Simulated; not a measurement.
Runs of the program on GaF. Symmetry: Pm-3m, No. 221, cubic system. Conventional cell: a = 3.166 Å, b = 3.166 Å, c = 3.166 Å, α = 90.00°, β = 90.00°, γ = 90.00°. Ga (site symmetry m-3m) has 8 F at 2.74 Å as nearest neighbours. F (site symmetry m-3m) is surrounded by 8 Ga at 2.74 Å. The cell was built by a generator and needn't be a form met in nature.

```csv
task,level,spin,cell,cutoff (eV),points for each segment of the path,gap on the mesh (eV),pressure (GPa),relaxed volume (Å³/atom)
relaxation of cell and atoms,HSEsol,off,relaxed,420,-,0.20,0.0,15.00
band structure,r2SCAN50,off,as given,500,4,2.73,(c),-
relaxation of cell and atoms,HF,off,relaxed,420,-,(b),0.0,18.98
band structure,r2SCANh,off,as given,500,4,0.95,-1.2,-
single point,PBE0,"SOC, no magnetisation",as given,420,-,1.41,(a),-
```

Alike in all rows: potentials or basis built-in PAW; k mesh 4 × 4 × 4; smearing fermi-dirac 0.05 eV; the mesh is coarse, so values aren't converged.

**Question.** Fill in the values left out.

**Answer.** (a) 0.1; (b) 6.99; (c) -0.5.

Caveats: all runs use coarse meshes; the PAW data sets come from PBE, with cores solved anew for the run's functional, which leaves a small shift of forces and pressure; the thresholds are loose for stress (some runs); the plane-wave basis is chosen anew once the cell has moved, so the energies of steps on either side of that aren't comparable (some runs); the volume moved by over 15 % (some runs).

A k mesh can miss the band edges, and rows without SOC leave out spin-orbit coupling on Ga.

Wall-clock times with 2 atoms in the input: r2SCANh band structure, 21 s; r2SCAN50 band structure, 25 s; PBE0 single point with spin-orbit coupling, 40 s; HSEsol cell relaxation, 70 s; HF cell relaxation, 70 s. They ran on one NVIDIA H100 GPU, with 2 threads of AMD EPYC 7R13 (Zen 3). Each time covers all that its run computed. The hosts were shared, so the times are rough. The program was a development build.
